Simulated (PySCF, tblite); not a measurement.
# C₅H₈BBrO₃: geometry, infrared bands and NMR shifts

What infrared bands and NMR shifts should C₅H₈BBrO₃ (`O=CO[C@H]1CCOB(Br)C1`) show?

Programs: tblite 0.8.0 and PySCF 2.14.0, with density-fitted response routines of our own. Each step states its level of theory. These are calculated values for one molecule in the gas phase, unless marked as measured. Atoms count from 0, in the outputs and in this text.

## 1. The starting structure

18 atoms, charge 0, multiplicity 1; geometry from: force field or distance geometry start.

Bonds of the start (Å): O0–C1 1.25, C1–O2 1.40, O2–C3 1.44, C3–C4 1.54, C4–C5 1.55, C5–O6 1.41, O6–B7 1.48, B7–Br8 1.99, B7–C9 1.58, C9–C3 1.55, C1–H10 1.09, C3–H11 1.10, C4–H12 1.11, C4–H13 1.12, C5–H14 1.12, C5–H15 1.10, C9–H16 1.11, C9–H17 1.11.

## 2. Geometry optimisation with GFN2-xTB

What the job is given:

```
{"job": {"kind": "relax", "xc": "GFN2-xTB", "basis": "xTB"}, "charge": 0, "multiplicity": 1}
O      2.856900     0.480100    -1.357500
C      2.931200    -0.105100    -0.257800
O      1.832400    -0.258400     0.589700
C      0.513100     0.205500     0.231500
C     -0.117700    -0.744200    -0.806900
C     -1.593500    -0.352700    -1.082900
O     -2.381300    -0.475100     0.081700
B     -1.863000     0.462500     1.107000
Br    -2.765400     2.219000     1.385300
C     -0.347600     0.263700     1.520800
H      3.887600    -0.508600     0.066700
H      0.577300     1.223000    -0.183300
H     -0.080000    -1.791700    -0.442100
H      0.457100    -0.679800    -1.768400
H     -1.657900     0.684500    -1.507900
H     -1.997700    -1.040800    -1.837300
H     -0.249000    -0.678900     2.092900
H     -0.011400     1.103300     2.156900
```

Launch:

```
> OMP_NUM_THREADS=1 python probes_run.py task.json out
```

The driver reads the jobs from task.json and runs them one after another.

What it wrote:

```text
step      E/eV     max force
  0    -880.10878    4.268
  1    -880.44088    4.634
  2    -880.66195    1.128
  3    -880.74081    0.875
  4    -880.85564    0.883
  5    -880.88553    0.590
  6    -880.93183    0.616
  7    -880.96157    0.587
  8    -881.01023    0.687
  9    -881.06038    0.730
 10    -881.12379    0.664
 11    -881.19133    0.764
 12    -881.26453    0.620
 13    -881.31930    0.637
 14    -881.36347    0.514
 15    -881.40482    0.536
 16    -881.44958    0.574
 17    -881.48735    0.512
 18    -881.51093    0.523
 19    -881.53351    0.313
 20    -881.54981    0.247
 21    -881.55951    0.236
 22    -881.56544    0.148
 23    -881.56882    0.115
 24    -881.57222    0.143
 25    -881.57480    0.113
 26    -881.57654    0.085
 27    -881.57792    0.097
 28    -881.57958    0.113
 29    -881.58163    0.152
 30    -881.58382    0.115
 31    -881.58576    0.121
 32    -881.58748    0.108
 33    -881.58917    0.103
 34    -881.59092    0.107
 35    -881.59271    0.097
 36    -881.59460    0.104
 37    -881.59686    0.120
 38    -881.59978    0.144
 39    -881.60313    0.138
 40    -881.60619    0.115
 41    -881.60851    0.103
 42    -881.61042    0.104
 43    -881.61269    0.115
 44    -881.61558    0.121
 45    -881.61831    0.125
 46    -881.62025    0.100
 47    -881.62135    0.058
 48    -881.62202    0.055
 49    -881.62268    0.060
 50    -881.62334    0.054
 51    -881.62394    0.054
 52    -881.62443    0.056
 53    -881.62500    0.064
 54    -881.62567    0.064
 55    -881.62625    0.052
 56    -881.62661    0.034
 57    -881.62683    0.031
 58    -881.62702    0.037
 59    -881.62720    0.028
 60    -881.62734    0.026
 61    -881.62743    0.027
 62    -881.62751    0.025
 63    -881.62759    0.020
 64    -881.62770    0.020
 65    -881.62780    0.022
 66    -881.62789    0.024
 67    -881.62797    0.022
 68    -881.62806    0.021
 69    -881.62818    0.034
 70    -881.62833    0.039
 71    -881.62850    0.035
 72    -881.62870    0.028
 73    -881.62891    0.036
 74    -881.62914    0.044
 75    -881.62938    0.047
 76    -881.62964    0.042
 77    -881.62988    0.033
 78    -881.63004    0.022
 79    -881.63011    0.014
 80    -881.63014    0.012
 81    -881.63016    0.010
 82    -881.63018    0.009
```

The steps of the relaxation: (not every step is listed)

```tsv
step	energy from step 0 (eV)	largest force (eV/Å)
0	0.0000	4.2676
1	-0.3321	4.6337
2	-0.5532	1.1282
3	-0.6320	0.8745
4	-0.7469	0.8833
5	-0.7767	0.5903
6	-0.8230	0.6156
7	-0.8528	0.5867
8	-0.9014	0.6869
14	-1.2547	0.5141
20	-1.4410	0.2471
26	-1.4678	0.0850
32	-1.4787	0.1085
38	-1.4910	0.1436
44	-1.5068	0.1211
50	-1.5146	0.0545
56	-1.5178	0.0335
62	-1.5187	0.0252
68	-1.5193	0.0214
74	-1.5204	0.0442
77	-1.5211	0.0330
78	-1.5213	0.0221
79	-1.5213	0.0140
80	-1.5214	0.0117
81	-1.5214	0.0100
82	-1.5214	0.0090
```

Close pairs (by a distance rule), those that changed most:

```tsv
bond	before (Å)	after (Å)	change (Å)
O6–B7	1.483	1.325	-0.158
B7–Br8	1.994	1.885	-0.109
C1–O2	1.396	1.319	-0.077
O0–C1	1.248	1.195	-0.052
C4–H13	1.122	1.090	-0.032
C5–H14	1.123	1.096	-0.027
C4–C5	1.552	1.526	-0.026
C3–C9	1.551	1.528	-0.023
```

The final coordinates are the input of the step that follows.

## 3. Infrared spectrum with GFN2-xTB

What the job is given:

```
{"job": {"kind": "ir", "xc": "GFN2-xTB", "basis": "xTB"}, "charge": 0, "multiplicity": 1}
O      2.817808     0.443754    -1.309252
C      2.844476    -0.116532    -0.253594
O      1.828034    -0.314669     0.563512
C      0.547015     0.199192     0.157904
C     -0.160793    -0.808935    -0.754128
C     -1.487407    -0.231460    -1.238236
O     -2.301087     0.236508    -0.180386
B     -1.833570     0.566731     1.014481
Br    -3.125815     1.160246     2.252334
C     -0.291433     0.460714     1.408032
H      3.750520    -0.554064     0.198563
H      0.718447     1.128828    -0.401533
H     -0.336024    -1.730299    -0.193605
H      0.464903    -1.036416    -1.617554
H     -1.312237     0.612819    -1.914552
H     -2.069682    -0.989874    -1.769741
H     -0.134228    -0.371947     2.101309
H      0.072314     1.351722     1.924789
```

What it wrote:

```text
mode    cm-1     km/mol
  1      31.5      7.35
  2      64.7      3.87
  3     123.2      2.75
  4     153.7      1.70
  5     184.9      4.32
  6     229.8      3.29
  7     264.7      6.17
  8     275.2     10.17
  9     362.6     13.24
 10     383.1      7.60
 11     428.3     22.84
 12     467.7      4.40
 13     535.3     10.50
 14     712.7     17.77
 15     750.2     10.61
 16     797.7     33.08
 17     878.7      9.54
 18     889.6     21.91
 19     939.3      8.65
 20     951.3     97.70
 21     972.0     29.44
 22    1007.0     19.15
 23    1026.3      5.87
 24    1076.5    102.23
 25    1130.0      8.13
 26    1137.0     19.68
 27    1162.9    308.91
 28    1205.6      5.15
 29    1217.1      1.46
 30    1254.4     46.14
 31    1287.1    174.50
 32    1292.0     34.56
 33    1309.0     51.27
 34    1336.6     11.09
 35    1350.2     32.79
 36    1361.4    185.62
 37    1460.7      1.51
 38    1465.2     13.55
 39    1471.0      6.59
 40    1787.0    497.07
 41    2831.9     95.83
 42    2905.3     17.00
 43    2929.7     16.26
 44    2951.9     12.28
 45    2959.7     17.42
 46    2982.0     30.13
 47    2983.5     29.63
 48    3006.8     15.57
```

The strongest bands and the atoms that carry them (share of the mass-weighted mode):

```tsv
cm⁻¹	km/mol	atoms
951	97.7	B7 34 %, H16 12 %, C4 12 %
1076	102.2	C5 33 %, C4 16 %, B7 10 %
1163	308.9	O2 48 %, C1 37 %
1287	174.5	B7 19 %, C5 16 %, H15 15 %, H13 12 %
1309	51.3	H11 46 %, C3 23 %
1361	185.6	B7 26 %, O6 24 %, H14 19 %, H15 19 %
1787	497.1	C1 60 %, O0 38 %
2832	95.8	H10 93 %
```

## 4. NMR shieldings: PBE0/pcSseg-1

Settings changed since step 3:

```diff
@@ -1,2 +1,2 @@
-{"job": {"kind": "ir", "xc": "GFN2-xTB", "basis": "xTB"}, "charge": 0, "multiplicity": 1}
+{"job": {"kind": "nmr", "xc": "PBE0", "basis": "pcSseg-1"}, "charge": 0, "multiplicity": 1}
 O      2.817808     0.443754    -1.309252
```

Method: GIAO PBE0/pcSseg-1 NMR shielding, non-relativistic, gas phase.

What it wrote:

```text
coarse grid: 73728 points
cycle   1  E = -3018.8099413979  dE =  5.613e-01  |g| = 1.224e+00  |ddm| = 3.958e+00
cycle   2  E = -3018.4271235088  dE =  3.828e-01  |g| = 1.799e+00  |ddm| = 1.753e+00
cycle   3  E = -3018.9808208117  dE = -5.537e-01  |g| = 4.019e-01  |ddm| = 1.356e+00
cycle   4  E = -3019.0047584427  dE = -2.394e-02  |g| = 1.785e-01  |ddm| = 3.295e-01
cycle   5  E = -3019.0100466342  dE = -5.288e-03  |g| = 3.485e-02  |ddm| = 1.158e-01
cycle   6  E = -3019.0102280377  dE = -1.814e-04  |g| = 1.161e-02  |ddm| = 2.749e-02
cycle   7  E = -3019.0102535334  dE = -2.550e-05  |g| = 3.169e-03  |ddm| = 9.203e-03
cycle   8  E = -3019.0102550541  dE = -1.521e-06  |g| = 9.686e-04  |ddm| = 2.235e-03
final grid: 156928 points
cycle   9  E = -3019.0103187266  dE =  1.204e-07  |g| = 1.540e-03  |ddm| = 2.876e-03
cycle  10  E = -3019.0103178468  dE =  8.798e-07  |g| = 2.714e-03  |ddm| = 2.433e-03
cycle  11  E = -3019.0103191412  dE = -1.294e-06  |g| = 3.295e-04  |ddm| = 1.631e-03
cycle  12  E = -3019.0103191616  dE = -2.036e-08  |g| = 4.680e-05  |ddm| = 2.136e-04
cycle  13  E = -3019.0103191620  dE = -4.034e-10  |g| = 8.985e-06  |ddm| = 3.889e-05
converged SCF energy = -3019.0103191620

GIAO shielding tensors (ppm)
atom      isotropic    diamagn.    paramagn.     s11        s22        s33       span
  0 O     -104.931     403.327    -508.259   -390.746   -225.297    301.249    691.995
  1 C       21.383     245.090    -223.707    -80.410     68.012     76.546    156.956
  2 O       89.528     401.270    -311.741    -80.296    168.951    179.930    260.226
  3 C      115.647     250.755    -135.108     78.970    114.011    153.962     74.992
  4 C      150.852     253.265    -102.413    141.037    151.958    159.561     18.524
  5 C      117.584     245.141    -127.557     87.265    103.343    162.145     74.880
  6 O      135.408     390.221    -254.812    -56.970    129.771    333.424    390.394
  7 B       55.865     190.747    -134.882     31.412     51.756     84.426     53.014
  8 Br    2362.780    3123.958    -761.178   1865.443   2474.377   2748.520    883.077
  9 C      157.071     253.067     -95.996    142.579    147.471    181.163     38.584
 10 H       23.603      25.391      -1.787     18.911     23.486     28.413      9.501
 11 H       26.560      35.130      -8.569     23.321     26.755     29.605      6.284
 12 H       30.079      32.804      -2.724     26.960     28.614     34.664      7.704
 13 H       29.580      33.002      -3.422     24.911     29.083     34.746      9.834
 14 H       27.198      29.953      -2.755     22.408     26.651     32.536     10.128
 15 H       27.112      28.232      -1.120     21.969     26.788     32.579     10.609
 16 H       30.000      31.002      -1.002     25.468     30.523     34.010      8.542
 17 H       29.739      30.720      -0.980     24.559     30.105     34.554      9.996
```

Run time: 91 s. Hardware: 1 thread of Arm Neoverse V1, shared host; peak memory 1.1 GiB.

Shifts follow as δ = σ(reference) − σ, with reference shieldings (ppm) from runs at the same level and on the same kind of geometry: 1H TMS 31.72, 13C TMS 186.9, 17O H2O 336.1, 11B BF3·OEt2 100.1, 79Br HBr 2622. The references are single molecules in the gas phase, so shifts against H2O, NH3, PH3, H3PO4 or CFCl3 are not on the usual liquid scales and can be off by tens of ppm.

```tsv
atoms	environment	σ (ppm)	δ (ppm)	δ scaled to CDCl3
C1	ester carbonyl carbon	21.4	165.5	159.7
C3	sp3 CH bonded to O	115.6	71.3	67.7
C5	sp3 CH2 bonded to O	117.6	69.3	65.8
C4	sp3 CH2 in a ring	150.9	36.1	33.3
C9	sp3 CH2 bonded to B	157.1	29.9	27.2
H10	hydrogen on an ester carbonyl carbon	23.60	8.11	7.75
H11	hydrogen on an sp3 CH bonded to O	26.56	5.16	4.97
H15	hydrogen on an sp3 CH2 bonded to O	27.11	4.61	4.45
H14	hydrogen on an sp3 CH2 bonded to O	27.20	4.52	4.37
H13	hydrogen on an sp3 CH2 in a ring	29.58	2.14	2.12
H17	hydrogen on an sp3 CH2 bonded to B	29.74	1.98	1.97
H16	hydrogen on an sp3 CH2 bonded to B	30.00	1.72	1.72
H12	hydrogen on an sp3 CH2 in a ring	30.08	1.64	1.65
O0	ester carbonyl oxygen	-104.9	441.0	–
O2	ester alkoxy oxygen	89.5	246.6	–
O6	oxygen bonded to C, B, in a 6-membered ring	135.4	200.7	–
B7	boron bonded to C, Br, O, in a 6-membered ring	55.9	44.2	–
Br8	bromine bonded to B	2363	259	–
```

The scaled column applies a straight-line fit of computed shieldings to shifts measured in CDCl3, with any fitted terms for Cl, Br or S neighbours (root-mean-square error 0.16 ppm for H, 1.9 ppm for C).

The run also stored atomic charges by several schemes (e):

```tsv
atoms	Mulliken	IAO	Hirshfeld	ESP fit
O0	-0.41	-0.46	-0.25	-0.54
C1	0.43	0.40	0.18	0.57
O2	-0.44	-0.34	-0.09	-0.62
C3	0.00	0.09	0.05	1.00
C4	-0.26	-0.29	-0.08	-0.49
C5	0.10	-0.05	0.03	0.35
O6	-0.45	-0.35	-0.16	-0.46
B7	0.59	0.26	0.19	0.39
Br8	-0.27	-0.04	-0.08	-0.15
C9	-0.39	-0.44	-0.16	-0.61
```

Mayer bond orders: O0–C1 1.94, C1–O2 1.15, O2–C3 0.79, C3–C4 1.01, C4–C5 1.05, C5–O6 0.85, O6–B7 1.28, B7–Br8 1.04, B7–C9 0.97, C9–C3 1.02.

Ring of atoms C3, C4, C5, O6, B7, C9: NICS(0) -2.0, NICS(1) -2.2, NICS(1)zz 1.9 ppm (means of both faces).

The fields below are evaluated on a grid from the run's orbitals.

Frontier orbitals at PBE0/pcSseg-1, with the share of their density that lies nearest to each atom:

```tsv
orbital	energy (eV)	lies on
HOMO	-8.16	Br8 72 %; O0 9 %
LUMO	-0.22	B7 46 %; O6 12 %; Br8 10 %
```

ELF in a plane through or near 7 of the atoms.

Values, 10 rows by 14 columns:
```
0.00 0.00 0.00 0.00 0.00 0.00 0.00 0.00 0.00 0.00 0.00 0.00 0.00 0.00
0.00 0.00 0.00 0.00 0.00 0.00 0.00 0.01 0.00 0.02 0.34 0.22 0.02 0.00
0.00 0.00 0.00 0.00 0.00 0.00 0.13 0.83 0.11 0.25 0.87 0.81 0.34 0.01
0.00 0.00 0.13 0.21 0.14 0.52 0.10 0.78 0.55 0.34 0.23 0.42 0.76 0.06
0.00 0.00 0.90 0.95 0.55 0.74 0.27 0.90 0.87 0.99 0.55 0.79 0.66 0.01
0.00 0.00 0.02 0.38 0.62 0.07 0.71 0.62 0.17 0.44 0.75 0.01 0.01 0.00
0.00 0.00 0.03 0.35 0.35 0.05 0.78 0.73 0.52 0.57 0.65 0.04 0.00 0.00
0.00 0.00 0.00 0.01 0.00 0.37 0.92 0.07 0.81 0.86 0.01 0.00 0.00 0.00
0.00 0.00 0.00 0.00 0.00 0.00 0.01 0.00 0.33 0.50 0.01 0.00 0.00 0.00
0.00 0.00 0.00 0.00 0.00 0.00 0.00 0.00 0.00 0.00 0.00 0.00 0.00 0.00
```
The map spans 12.6 Å across and 9.9 Å up, centred on the molecule. Atoms in the plane (x, y in Å): C1 (-2.8, 0.3), C3 (-0.5, 0.3), C5 (1.2, -1.5), O6 (2.3, -0.5), B7 (2.0, 0.8), Br8 (3.6, 1.9), C9 (0.6, 1.4).

log10 of the density (e/Å³) in the same plane.

Values, 10 rows by 14 columns:
```
-4.0 -4.0 -4.0 -4.0 -4.0 -4.0 -4.0 -4.0 -4.0 -4.0 -3.7 -3.4 -3.7 -4.0
-4.0 -4.0 -4.0 -4.0 -4.0 -4.0 -3.3 -2.8 -3.0 -2.6 -1.9 -1.9 -2.6 -4.0
-4.0 -4.0 -3.9 -3.6 -3.3 -2.9 -1.8 -1.0 -1.5 -1.4 -0.4 -0.4 -1.4 -2.9
-4.0 -3.7 -2.3 -1.8 -1.4 -1.0 -1.0  0.1 -0.3 -0.6  0.5  1.0 -0.7 -2.4
-4.0 -3.1 -1.2  0.0  0.1  0.4  0.2  0.1  0.0  1.3 -0.3 -0.6 -1.3 -2.8
-4.0 -3.4 -1.7 -0.3  0.0 -0.7  0.1 -0.2 -0.5  0.9 -0.1 -1.8 -2.6 -4.0
-4.0 -4.0 -2.3 -1.2 -1.0 -1.3 -0.2  0.0  1.1  0.0 -0.7 -2.4 -4.0 -4.0
-4.0 -4.0 -4.0 -2.8 -2.5 -1.7 -1.0 -1.1 -0.1 -0.6 -2.0 -3.8 -4.0 -4.0
-4.0 -4.0 -4.0 -4.0 -4.0 -3.2 -2.7 -2.5 -1.7 -1.8 -2.8 -4.0 -4.0 -4.0
-4.0 -4.0 -4.0 -4.0 -4.0 -4.0 -4.0 -4.0 -3.5 -3.6 -4.0 -4.0 -4.0 -4.0
```
The map spans 12.6 Å across and 9.9 Å up, centred on the molecule. Atoms in the plane (x, y in Å): C1 (-2.8, 0.3), C3 (-0.5, 0.3), C5 (1.2, -1.5), O6 (2.3, -0.5), B7 (2.0, 0.8), Br8 (3.6, 1.9), C9 (0.6, 1.4).

On the surface of density 0.002 e/bohr³ the electrostatic potential runs from -1.40 V near O0 to 1.23 V near H10.

## 5. What came out

| quantity | value |
| --- | --- |
| strongest single infrared mode (GFN2-xTB) | 1787 cm⁻¹, 497 km/mol |
| zero-point energy (GFN2-xTB) | 83.3 kcal/mol |
| 13C shifts against TMS (PBE0/pcSseg-1) | 165.5, 71.3, 69.3, 36.1, 29.9 ppm |
| 1H shifts against TMS (PBE0/pcSseg-1) | 8.11, 5.16, 4.61, 4.52, 2.14, 1.98, 1.72, 1.64 ppm |
| 17O shifts against H2O (PBE0/pcSseg-1) | 441.0, 246.6, 200.7 ppm |
| 11B shifts against BF3·OEt2 (PBE0/pcSseg-1) | 44.2 ppm |
| 79Br shifts against HBr (PBE0/pcSseg-1) | 259 ppm |
| surface potential, least and greatest | -1.40 V and 1.23 V |

**Reading.** Over 82 steps the energy fell by 1.521 eV; of the close pairs, O6–B7 changed most, 1.483 to 1.325 Å. All 48 modes are real, so the xTB geometry is a minimum. The strongest single mode, at 1787 cm⁻¹, moves mainly C1 and O0. GFN2-xTB is a fitted tight-binding method: band positions and strengths are rough. Its intensities can rank the bands wrongly. At PBE0/pcSseg-1: Shielding is most anisotropic at Br8 (span 883 ppm, paramagnetic term -761 ppm). Spin-orbit coupling is left out, which matters for shieldings and couplings at and beside the heavy atoms.
